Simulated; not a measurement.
# SiHg2S3: a trial structure relaxed, part 2 of 2

The task: take a trial cell of SiHg2S3 to zero force and stress.

DFT PBE, scalar-relativistic, plane waves, PAW. The steps go on from the part before.

## (4) Relaxation on the finer mesh

The end of the coarse run is made exact in the group found at a tolerance of 0.06 Å and reduced to its primitive cell.

input.yaml

```yaml
crystal:
  lattice:
    - [5.1934006654, 0.0, 0.0]
    - [-2.5967003327, 4.4976169083, 0.0]
    - [0.0, 0.0, 5.1566519442]
  atoms:
    - { symbol: Si, position: [0.0, 0.0, 0.0] }
    - { symbol: Hg, position: [0.6666666667, 0.3333333333, 0.5] }
    - { symbol: Hg, position: [0.3333333333, 0.6666666667, 0.5] }
    - { symbol: S, position: [0.6666666667, 0.3333333333, 0.0] }
    - { symbol: S, position: [0.3333333333, 0.6666666667, 0.0] }
    - { symbol: S, position: [0.0, 0.0, 0.5] }
basis:
  ecutwfc: 420
kpoints:
  mp_grid: { grid: [12, 12, 8] }
hamiltonian:
  xc: pbe
scf:
  occupations: { method: gaussian, width: 0.1 }
output:
  forces: true
  stress: true
  eigenvalues: true
relax:
  adjacent_minimum: "off"
  f_tol: 0.01
  max_steps: 80
  cell: { stress_tol: 0.05 }
```

Started as:

```console
> dft run input.yaml --threads 1 --pin off --max-ram 2560MiB --backend cpu --events-out ev --progress --plain --runs-dir out
```

The log of the run, cut to the lines that bear on the results:

```text
Warning: RAYON_NUM_THREADS=1 ignored (pool sized by the plan → 1); use --threads N
[...]
Pseudopotentials: kind: paw
Pseudopotential: Si, paw, valence charge 4, recommended cutoff 420 eV (normal), Si.paw
Pseudopotential: Hg, paw, valence charge 20, recommended cutoff 420 eV (normal), Hg.paw
Pseudopotential: S, paw, valence charge 6, recommended cutoff 420 eV (normal), S.paw
Functional definition: PBE
[...]
Crystal: 6 atoms, lattice volume = 120.449 Å³
Basis set: ecut = 420 eV, 2399 PW (Γ), exchange–correlation on 72×72×72 points (8 copies of the dense FFT grid, shifted against one another)
Bands: 38, of which v1, the nominal top of the filled ones, is band 31 counted from 1 (30 counted from 0)
Symmetry: 24 space group operations
Space group: P6/mmm (ITA 191), of the structure as read, at distance tolerance 4.9e-5 Å
k-points: 95 of 1152
[...]
--- Band table (eV; the first three rows and the last of 95) ---
[...]
--- Relaxed structure (3 steps of the walk, 3 accepted, 1 SCFs on fresh bases) ---
  F+E_penalty+E_count = -30966.97811651 eV   max|allowed force component| = 4.718e-16 eV/Å   (the final SCF, on the basis selected at the relaxed cell)
  cell:  # Å, volume = 120.4635 Å³
    - [5.183020127196373, 1.6202483908064898e-33, -2.0508757272252027e-19]
    - [-2.5915100635981867, 4.488627098478112, 1.0254378636126083e-19]
    - [-2.0363636444475227e-19, 1.3406528709555122e-33, 5.177964189158414]
  atoms:
    - { symbol: Si, position: [-1.0671119859653614e-34, -1.4749496972754078e-34, 2.897817305224548e-70] }
    - { symbol: Hg, position: [0.6666666666666667, 0.33333333333333337, 0.5] }
    - { symbol: Hg, position: [0.33333333333333337, 0.6666666666666667, 0.5] }
    - { symbol: S, position: [0.6666666666666667, 0.33333333333333337, -3.550933334963966e-34] }
    - { symbol: S, position: [0.33333333333333337, 0.6666666666666667, 3.4801621109371578e-34] }
    - { symbol: S, position: [-2.407412430484045e-35, -1.7604238322319388e-34, 0.5] }
```

Wall time 2.6 min (1 thread of Intel Xeon at 2.50GHz (Skylake/Cascade Lake), shared host); peak memory 0.63 GiB.

Relaxation path:

```
step  E - E(step 1) (eV/cell)  largest force component (eV/Å)  pressure (GPa)  volume (Å³)
   1                   0.0000                          0.0000            0.11       120.45
   2                  -0.0006                          0.0000            0.06       120.42
   3                  -0.0009                          0.0000           -0.02       120.46
   4                  -0.0009                          0.0000           -0.02       120.46
```

Step 1 is the start. Step 4 repeats the geometry before it on a plane-wave basis chosen anew for that cell, so its energy need not be comparable with the rows above.

|  | before | after | change |
| --- | --- | --- | --- |
| a (Å) | 5.193 | 5.183 | -0.2 % |
| b (Å) | 5.193 | 5.183 | -0.2 % |
| c (Å) | 5.157 | 5.178 | +0.4 % |
| volume (Å³/atom) | 20.07 | 20.08 | 0.0 % |
| shortest distance (Å) | 2.578 | 2.589 | +0.4 % |
| space group (0.01 Å) | P6/mmm | P6/mmm | same |

The run keeps the 24 symmetry operations of the start, so it could not have lowered the symmetry.

## (5) Variant: ecutwfc 22.0 Ry, chi_scale 0.3

input.yaml

```yaml
crystal:
  lattice:
    - [5.1830201272, 0.0, 0.0]
    - [-2.5915100636, 4.4886270985, 0.0]
    - [0.0, 0.0, 5.1779641892]
  atoms:
    - { symbol: Si, position: [0.0, 0.0, 0.0] }
    - { symbol: Hg, position: [0.6666666667, 0.3333333333, 0.5] }
    - { symbol: Hg, position: [0.3333333333, 0.6666666667, 0.5] }
    - { symbol: S, position: [0.6666666667, 0.3333333333, 0.0] }
    - { symbol: S, position: [0.3333333333, 0.6666666667, 0.0] }
    - { symbol: S, position: [0.0, 0.0, 0.5] }
basis:
  ecutwfc: "22.0 Ry"
kpoints:
  mp_grid: { grid: [12, 12, 8] }
hamiltonian:
  xc: pbe
scf:
  occupations: { method: gaussian, width: 0.1 }
  initial_density: { chi_scale: 0.3 }
output:
  forces: true
  eigenvalues: true
  stress: true
```

Started as:

```console
> dft run input.yaml --threads 1 --pin off --max-ram 2560MiB --backend cpu --events-out ev --progress --plain --runs-dir out
```

The log of the run, cut to the lines that bear on the results:

```text
Warning: basis.ecutwfc = 299.325248705868 eV is below the records' recommended 420 eV, and the density's cutoff is lower with it unless basis.ecutrho_ratio is high enough to keep the records' density cutoff: compare with a run at a higher cutoff
Warning: RAYON_NUM_THREADS=1 ignored (pool sized by the plan → 1); use --threads N
[...]
[... 5 set-up lines as earlier in the session ...]
[...]
Crystal: 6 atoms, lattice volume = 120.463 Å³
Basis set: ecut = 299.325248705868 eV, 1497 PW (Γ), exchange–correlation on 60×60×60 points (8 copies of the dense FFT grid, shifted against one another)
Bands: 38, of which v1, the nominal top of the filled ones, is band 31 counted from 1 (30 counted from 0)
[... 1 set-up line as earlier in the session ...]
[...]
k-points: 95 of 1152
[...]
SCF iter   1: F=—  HF=-30970.402127 eV  |F-HF|=—  |Δ(HF+E_count)|=         —  Δρ=7.19e-2  dr2=1.57e1  ethr=3.10e-3  ⟨swp⟩=6.1  Hψ=13681  notcnv=0
[...]
SCF iter   9: F=-30966.681852 eV  HF=-30966.681852 eV  |F-HF|=4.73e-9  |Δ(HF+E_count)|=   5.65e-8  Δρ=2.01e-6  dr2=9.39e-9  ethr=1.61e-10  ⟨swp⟩=9.9  Hψ=14960  notcnv=0
[...]
SCF converged after 9 iterations
Free energy (F): -30966.681852 eV
[...]
E sigma→0 (E₀):  -30966.675344 eV
Entropy (-TS):   -0.013015 eV (-2.169 meV/atom)
Fermi energy:    10.219241 eV
[...]
--- Forces (eV/Å), atoms counted from 1 ---
  atom   1  Si     0.00000000     0.00000000     0.00000000
  atom   2  Hg     0.00000000     0.00000000     0.00000000
  atom   3  Hg     0.00000000    -0.00000000     0.00000000
  atom   4  S     -0.00000000     0.00000000     0.00000000
  atom   5  S      0.00000000    -0.00000000     0.00000000
  atom   6  S      0.00000000     0.00000000     0.00000000
[...]
--- Stress (GPa, compression-positive) ---
        0.007579      -0.000000       0.000000
        0.000000       0.007579       0.000000
        0.000000       0.000000       0.145443
  P = ⅓ Tr σ = 0.0535 GPa (0.535 kbar)
--- Band table (eV; the first three rows and the last of 95) ---
[...]
```

Run time: 29 s. Hardware: 1 thread of Intel Xeon at 2.50GHz (Skylake/Cascade Lake), shared host; peak memory 0.47 GiB.

```csv
run,ending,energy change,pressure (GPa),gap (eV),force (eV/Å),cycles,time
step 4,converged,0,0.0,0.00,0.00,-,2.6 min
variant,converged,+49.4 meV/atom,0.1,0.00,0.00,9,29 s
```

Changing the cutoff and start moves the energy by +49.4 meV/atom. The lower cutoff gives the higher energy: the smaller basis describes the state less well. The log warns that the cutoff is under what these potentials recommend, so the shift is basis error. The variant is not converged in its settings.

## (6) Summary of results

The summary covers parts 1 to 2. Changes of volume or cell count from the first structure of part 1.

| quantity | value |
| --- | --- |
| symmetry at the end (tolerance 0.05 Å) | space group P6/mmm (No. 191) |
| conventional cell | a = 5.183 Å, b = 5.183 Å, c = 5.178 Å, α = 90.00°, β = 90.00°, γ = 120.00° |
| volume | 20.08 Å³/atom |
| energy over the elements | +0.32 eV/atom |
| gap on the mesh | none (metal) |

The symmetry goes from space group P-3m1 (No. 164) to space group P6/mmm (No. 191), and the volume per atom grows by 5.0 % from the first guess. With a positive formation energy it can't be a ground state. No finished test with a distortion of lower symmetry is shown, so the end may be a saddle point. The runs treat Hg without spin-orbit coupling.
